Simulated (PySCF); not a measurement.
# C₆H₆O₂: runs on many settings

Which settings matter for C₆H₆O₂ (`Cc1cccc(=O)o1`)?

Computed with PySCF 2.14.0, with density-fitted response routines of our own, on a single molecule in the gas phase. Atoms are numbered from 0 throughout.

### 1 The starting structure

14 atoms, charge 0, multiplicity 1; geometry from: GFN2-xTB.

Bonds of the start (Å): C0–C1 1.49, C1–C2 1.36, C2–C3 1.42, C3–C4 1.35, C4–C5 1.44, C5–O6 1.20, C5–O7 1.38, O7–C1 1.34, C0–H8 1.09, C0–H9 1.09, C0–H10 1.09, C2–H11 1.08, C3–H12 1.08, C4–H13 1.08.

### 2 Shielding tensors: PBE0/pcSseg-1

Job settings and geometry (Å):

```
{"job": {"kind": "nmr", "xc": "PBE0", "basis": "pcSseg-1"}, "charge": 0, "multiplicity": 1}
C      2.216364     0.017791    -0.169267
C      0.728297     0.002250    -0.056530
C     -0.024638    -1.112278     0.112116
C     -1.434717    -0.973121     0.203745
C     -1.998307     0.253690     0.122862
C     -1.186542     1.434903    -0.057584
O     -1.578145     2.570931    -0.143407
O      0.178832     1.219375    -0.138337
H      2.618434    -0.987716    -0.098982
H      2.638014     0.635373     0.622049
H      2.508295     0.461875    -1.119517
H      0.438036    -2.081619     0.174976
H     -2.042799    -1.855523     0.338548
H     -3.061801     0.413596     0.187162
```

Level: GIAO PBE0/pcSseg-1 NMR shielding, non-relativistic, gas phase.

On the command line:

```console
OMP_NUM_THREADS=1 python probes_run.py task.json out
```

The driver reads the jobs from task.json and runs them one after another.

Log:

```text
coarse grid: 12408 points
cycle   1  E = -381.9830290822  dE =  1.598e+00  |g| = 9.111e-01  |ddm| = 3.552e+00
cycle   2  E = -381.4911042728  dE =  4.919e-01  |g| = 1.815e+00  |ddm| = 2.559e+00
cycle   3  E = -382.1275587320  dE = -6.365e-01  |g| = 3.142e-01  |ddm| = 2.063e+00
cycle   4  E = -382.1462589845  dE = -1.870e-02  |g| = 9.826e-02  |ddm| = 2.991e-01
cycle   5  E = -382.1476382934  dE = -1.379e-03  |g| = 3.585e-02  |ddm| = 7.248e-02
cycle   6  E = -382.1479097265  dE = -2.714e-04  |g| = 9.166e-03  |ddm| = 3.313e-02
cycle   7  E = -382.1479265051  dE = -1.678e-05  |g| = 3.908e-03  |ddm| = 1.050e-02
cycle   8  E = -382.1479301627  dE = -3.658e-06  |g| = 9.138e-04  |ddm| = 3.929e-03
final grid: 121896 points
cycle   9  E = -382.2165822204  dE = -1.743e-05  |g| = 1.375e-02  |ddm| = 3.368e-02
cycle  10  E = -382.2165128735  dE =  6.935e-05  |g| = 2.349e-02  |ddm| = 2.870e-02
cycle  11  E = -382.2166171967  dE = -1.043e-04  |g| = 2.765e-03  |ddm| = 2.049e-02
cycle  12  E = -382.2166186586  dE = -1.462e-06  |g| = 5.328e-04  |ddm| = 2.304e-03
cycle  13  E = -382.2166187059  dE = -4.722e-08  |g| = 1.757e-04  |ddm| = 5.137e-04
cycle  14  E = -382.2166187113  dE = -5.402e-09  |g| = 7.164e-05  |ddm| = 1.889e-04
cycle  15  E = -382.2166187125  dE = -1.241e-09  |g| = 1.558e-05  |ddm| = 6.723e-05
cycle  16  E = -382.2166187126  dE = -6.128e-11  |g| = 3.752e-06  |ddm| = 1.799e-05
converged SCF energy = -382.2166187126

GIAO shielding tensors (ppm)
atom      isotropic    diamagn.    paramagn.     s11        s22        s33       span
  0 C      163.105     246.910     -83.805    146.310    154.298    188.709     42.400
  1 C       14.056     254.483    -240.427    -87.465     23.564    106.070    193.534
  2 C       79.184     256.831    -177.647    -20.961     93.010    165.503    186.464
  3 C       37.556     253.350    -215.794    -86.055     30.260    168.464    254.519
  4 C       67.319     257.022    -189.703    -27.910     77.396    152.470    180.380
  5 C       22.912     243.734    -220.822    -82.163     70.613     80.286    162.449
  6 O      -87.730     397.938    -485.668   -340.341   -193.485    270.637    610.978
  7 O       17.534     404.374    -386.840   -178.858    -10.799    242.260    421.118
  8 H       29.767      29.132       0.635     25.493     28.964     34.844      9.350
  9 H       29.204      28.012       1.192     25.414     27.353     34.846      9.432
 10 H       29.204      28.008       1.196     25.410     27.357     34.845      9.436
 11 H       25.826      33.173      -7.347     23.709     25.041     28.728      5.020
 12 H       24.411      30.298      -5.887     22.740     23.419     27.075      4.335
 13 H       25.502      29.961      -4.458     22.810     24.925     28.773      5.963
```

Run time: 40 s. Hardware: 1 thread of Arm Neoverse N1, shared host; peak memory 0.76 GiB.

Shifts follow as δ = σ(reference) − σ, with reference shieldings (ppm) from runs at the same level and on the same kind of geometry: 1H TMS 31.72, 13C TMS 186.9, 17O H2O 336.1. The references are single molecules in the gas phase, so shifts against H2O, NH3, PH3, H3PO4 or CFCl3 are not on the usual liquid scales and can be off by tens of ppm. Atoms listed in one row are averaged.

```csv
atoms,environment,σ (ppm),δ (ppm),δ scaled to CDCl3
C1,substituted aromatic carbon next to the ring oxygen,14.1,172.9,166.8
C5,ring carbonyl carbon,22.9,164.0,158.2
C3,aromatic CH,37.6,149.4,143.9
C4,aromatic CH,67.3,119.6,114.8
C2,aromatic CH,79.2,107.7,103.2
C0,methyl carbon on an aromatic ring,163.1,23.8,21.3
H12,hydrogen on an aromatic CH,24.41,7.31,6.99
H13,hydrogen on an aromatic CH,25.50,6.21,5.96
H11,hydrogen on an aromatic CH,25.83,5.89,5.66
"H8, H9, H10",hydrogen on a methyl carbon on an aromatic ring,29.39,2.33,2.30
O6,carbonyl oxygen,-87.7,423.8,–
O7,aromatic ring oxygen,17.5,318.5,–
```

The scaled column applies a straight-line fit of computed shieldings to shifts measured in CDCl3 (root-mean-square error 0.16 ppm for H, 1.9 ppm for C).

The run also stored atomic charges by several schemes (e):

```csv
atoms,Mulliken,IAO,Hirshfeld,ESP fit
C0,-0.16,-0.44,-0.11,-0.71
C1,0.13,0.25,0.11,0.67
C2,-0.19,-0.25,-0.09,-0.64
C3,0.03,-0.10,-0.02,0.21
C4,-0.27,-0.24,-0.07,-0.64
C5,0.54,0.49,0.18,0.92
O6,-0.39,-0.45,-0.28,-0.57
O7,-0.42,-0.27,-0.07,-0.45
```

Mayer bond orders: C0–C1 1.08, C1–C2 1.58, C2–C3 1.20, C3–C4 1.62, C4–C5 1.14, C5–O6 1.97, C5–O7 0.94, O7–C1 1.07.

Ring of atoms C1, C2, C3, C4, C5, O7: NICS(0) -1.0, NICS(1) -4.0, NICS(1)zz -6.8 ppm (means of both faces).

Orbitals, density, ELF and potential are computed afterwards from the orbital file.

Frontier orbitals at PBE0/pcSseg-1, with the share of their density that lies nearest to each atom:

```csv
orbital,energy (eV),lies on
HOMO,-6.83,"C2, C4 about 21 % each; O6 19 %; C1 16 %"
LUMO,-1.68,"C1, C3 about 21 % each; C4 17 %; O7 9 %"
```

ELF in a plane through or near 12 of the atoms.

Ten even steps from ' ' (0.00) to '@' (1.00):
```
                                                        
                                                        
                                                        
                      ..::          ::..                
                    **@@@@%%::  ..@@@@@@**              
                    %%@@@@@@++  ==@@@@@@@@..            
          ..####::  ++@@@@@@**==**@@@@@@**              
        ::%%@@@@@@..  **##--..%%==::##++                
        ==@@@@@@@@++..==##::::%%==::##==::++++--        
        ..--##@@**++%%::::##==..--##::--@@@@@@@@--      
          ..--==##..@@----==--  ::++++::@@@@@@@@==      
            --****====--######**++%%%%==**@@@@##        
            ..::--..  --%%====%%::**==..                
                      ++@@%%##--==####**==..            
                      --**==..  **++##@@%%++            
                        ..    ::%%@@##%%##--            
                              --**##**++::              
                                ......                  
                                                        
                                                        
```
The map spans 11.4 Å across and 10.1 Å up, centred on the molecule. Atoms in the plane (x, y in Å): C0 (-2.2, -0.2), C1 (-0.7, -0.1), C2 (-0.1, 1.1), C3 (1.3, 1.1), C4 (2.0, -0.1), C5 (1.3, -1.3), O6 (1.8, -2.4), O7 (-0.1, -1.2), H8 (-2.7, 0.7), H11 (-0.6, 2.0), H12 (1.9, 2.0), H13 (3.1, -0.1).

On the surface of density 0.002 e/bohr³ the electrostatic potential runs from -2.01 V near O6 to 1.31 V near H11.

### 3 Excited states and response: PBE0/def2-SVPD

The job, as its differences from that of step 2:

```diff
@@ -1,2 +1,2 @@
-{"job": {"kind": "nmr", "xc": "PBE0", "basis": "pcSseg-1"}, "charge": 0, "multiplicity": 1}
+{"job": {"kind": "uv", "xc": "PBE0", "basis": "def2-SVPD", "nstates": 6, "ntriplets": 2}, "charge": 0, "multiplicity": 1}
 C      2.216364     0.017791    -0.169267
```

Method: TDDFT PBE0/def2-SVPD, vertical, gas phase, core orbitals frozen in the response.

Log:

```text
coarse grid: 12408 points
cycle   1  E = -381.7746792231  dE =  1.525e+00  |g| = 8.747e-01  |ddm| = 7.465e+00
cycle   2  E = -381.2829294914  dE =  4.917e-01  |g| = 1.781e+00  |ddm| = 3.972e+00
cycle   3  E = -381.9154974396  dE = -6.326e-01  |g| = 2.957e-01  |ddm| = 3.102e+00
cycle   4  E = -381.9327749177  dE = -1.728e-02  |g| = 9.338e-02  |ddm| = 4.750e-01
cycle   5  E = -381.9341220730  dE = -1.347e-03  |g| = 3.469e-02  |ddm| = 1.635e-01
cycle   6  E = -381.9343869888  dE = -2.649e-04  |g| = 8.206e-03  |ddm| = 7.579e-02
cycle   7  E = -381.9344006793  dE = -1.369e-05  |g| = 3.686e-03  |ddm| = 2.197e-02
cycle   8  E = -381.9344041053  dE = -3.426e-06  |g| = 8.217e-04  |ddm| = 7.971e-03
final grid: 121896 points
cycle   9  E = -382.0017041333  dE = -2.011e-05  |g| = 1.262e-02  |ddm| = 1.915e-01
cycle  10  E = -382.0016409764  dE =  6.316e-05  |g| = 2.176e-02  |ddm| = 5.682e-02
cycle  11  E = -382.0017354087  dE = -9.443e-05  |g| = 2.572e-03  |ddm| = 3.579e-02
cycle  12  E = -382.0017367507  dE = -1.342e-06  |g| = 4.938e-04  |ddm| = 3.568e-03
cycle  13  E = -382.0017367939  dE = -4.319e-08  |g| = 1.606e-04  |ddm| = 9.597e-04
cycle  14  E = -382.0017367986  dE = -4.691e-09  |g| = 6.663e-05  |ddm| = 4.057e-04
cycle  15  E = -382.0017367997  dE = -1.092e-09  |g| = 1.565e-05  |ddm| = 1.487e-04
cycle  16  E = -382.0017367997  dE = -6.366e-11  |g| = 2.920e-06  |ddm| = 4.172e-05
converged SCF energy = -382.0017367997

Static polarisability (au): isotropic 77.502, principal 47.527 84.855 100.125

Singlet excitations
state   eV       nm        f      main configurations
  1   4.4676    277.5   0.17171   H->L 0.97
  2   4.7226    262.5   0.00004   H-1->L 0.95
  3   6.1426    201.8   0.10575   H->L+1 0.83, H-2->L 0.14
  4   6.2424    198.6   0.00003   H->L+2 0.93
  5   6.2658    197.9   0.00062   H-1->L+1 0.85
  6   6.9289    178.9   0.00242   H->L+3 0.64, H-4->L 0.32

Triplet excitations (Tamm-Dancoff, eV): 2.8480 4.3972
```

It took 61 s on 1 thread of Arm Neoverse N1, shared host; peak memory 0.88 GiB.

Frontier orbitals and where they lie:

```csv
orbital,eV,atoms
HOMO−3,-10.25,"O6 36 %, O7 19 %, C5 16 %"
HOMO−2,-9.68,"C3 32 %, C2 21 %, C4 19 %"
HOMO−1,-8.00,"O6 69 %, C5 11 %, O7 8 %"
HOMO,-6.87,"C2 19 %, C4 19 %, O6 18 %"
LUMO,-1.73,"C3 24 %, C4 17 %, C1 16 %"
LUMO+1,0.05,"C5 20 %, C2 18 %, O6 16 %"
LUMO+2,0.49,"C0 19 %, C2 15 %, H11 11 %"
```

With each of the 6 states as a Gaussian band of 0.4 eV half-width at 1/e, the curve within the window shown has maxima at 278 nm (ε 7,000), 202 nm (ε 4,300) L/(mol cm). Beyond the last state computed it falls off for lack of states. The curve at chosen wavelengths:

(nm, ε (L/mol/cm)): (172, 59), (178, 148), (184, 494), (190, 1632), (196, 3380), (202, 4306), (208, 3607), (214, 2124), (220, 933), (226, 329), (232, 140), (238, 223), (244, 615), (249, 1273), (255, 2510), (261, 4087), (267, 5622), (273, 6667), (279, 6943), (285, 6449), (291, 5418), (297, 4168), (303, 2967), (309, 1974), (315, 1238), (321, 737)

Leading natural transition orbitals of singlet state 1: the hole lies on O6 22 %; C2, C4 about 19 % each; C1 15 %; the particle on C1, C3 about 21 % each; C4 16 %; O7 10 %.

Ground-state properties from the same run:

```csv
property,computed
dipole moment (D),5.07
polarisability (Å³),11.48
HOMO–LUMO gap (eV),5.14
−ε(HOMO) (eV),6.87
```

### 4 Nuclear shieldings: PBE0/6-31G-J

The job, as its differences from that of step 3:

```diff
@@ -1,2 +1,2 @@
-{"job": {"kind": "uv", "xc": "PBE0", "basis": "def2-SVPD", "nstates": 6, "ntriplets": 2}, "charge": 0, "multiplicity": 1}
+{"job": {"kind": "nmr", "xc": "PBE0", "basis": "6-31G-J", "pop": true, "scf": {"conv": 1e-11, "guess": "atom"}}, "charge": 0, "multiplicity": 1}
 C      2.216364     0.017791    -0.169267
```

Method: GIAO PBE0/6-31G-J NMR shielding, non-relativistic, gas phase.

Log:

```text
final grid: 121896 points
cycle   1  E = -381.9239539482  dE =  2.689e+00  |g| = 1.122e+00  |ddm| = 4.255e+00
cycle   2  E = -381.5739612800  dE =  3.500e-01  |g| = 1.751e+00  |ddm| = 3.204e+00
cycle   3  E = -382.1462196742  dE = -5.723e-01  |g| = 5.116e-01  |ddm| = 2.520e+00
cycle   4  E = -382.2021525325  dE = -5.593e-02  |g| = 9.399e-02  |ddm| = 6.089e-01
cycle   5  E = -382.2034320098  dE = -1.279e-03  |g| = 4.432e-02  |ddm| = 1.018e-01
cycle   6  E = -382.2038187731  dE = -3.868e-04  |g| = 1.096e-02  |ddm| = 4.638e-02
cycle   7  E = -382.2038440872  dE = -2.531e-05  |g| = 3.163e-03  |ddm| = 1.286e-02
cycle   8  E = -382.2038461638  dE = -2.077e-06  |g| = 1.280e-03  |ddm| = 5.070e-03
cycle   9  E = -382.2038465897  dE = -4.259e-07  |g| = 1.891e-04  |ddm| = 1.633e-03
cycle  10  E = -382.2038465968  dE = -7.051e-09  |g| = 1.151e-04  |ddm| = 4.109e-04
cycle  11  E = -382.2038466001  dE = -3.393e-09  |g| = 3.045e-05  |ddm| = 1.617e-04
cycle  12  E = -382.2038466004  dE = -2.600e-10  |g| = 1.203e-05  |ddm| = 5.357e-05
cycle  13  E = -382.2038466004  dE = -3.342e-11  |g| = 3.042e-06  |ddm| = 1.629e-05
cycle  14  E = -382.2038466004  dE = -1.364e-12  |g| = 6.400e-07  |ddm| = 4.582e-06
converged SCF energy = -382.2038466004

GIAO shielding tensors (ppm)
atom      isotropic    diamagn.    paramagn.     s11        s22        s33       span
  0 C      168.733     247.504     -78.771    150.844    160.954    194.401     43.557
  1 C       19.578     253.368    -233.790    -77.825     25.403    111.157    188.983
  2 C       83.913     259.980    -176.067    -15.143     92.535    174.346    189.489
  3 C       47.464     258.465    -211.002    -71.758     34.548    179.601    251.359
  4 C       74.592     259.330    -184.738    -18.963     79.892    162.846    181.808
  5 C       29.094     246.944    -217.850    -84.110     82.875     88.518    172.628
  6 O     -116.701     389.106    -505.807   -416.181   -223.772    289.850    706.031
  7 O        8.547     414.438    -405.891   -206.578    -26.198    258.417    464.995
  8 H       31.097      29.720       1.377     26.704     30.402     36.186      9.482
  9 H       30.353      29.266       1.087     26.406     28.700     35.954      9.548
 10 H       30.352      29.266       1.086     26.403     28.702     35.953      9.550
 11 H       27.008      31.104      -4.096     24.926     26.654     29.444      4.518
 12 H       25.780      28.564      -2.784     24.304     25.296     27.741      3.437
 13 H       26.639      28.975      -2.336     24.276     26.525     29.117      4.841
```

It took 23 s on 1 thread of Arm Neoverse N1, shared host; peak memory 0.71 GiB.

Key values: σ C1 19.6, C5 29.1, C3 47.5, C4 74.6, H12 25.78, H13 26.64 ppm.

(Part 1 of 2 ends here.)
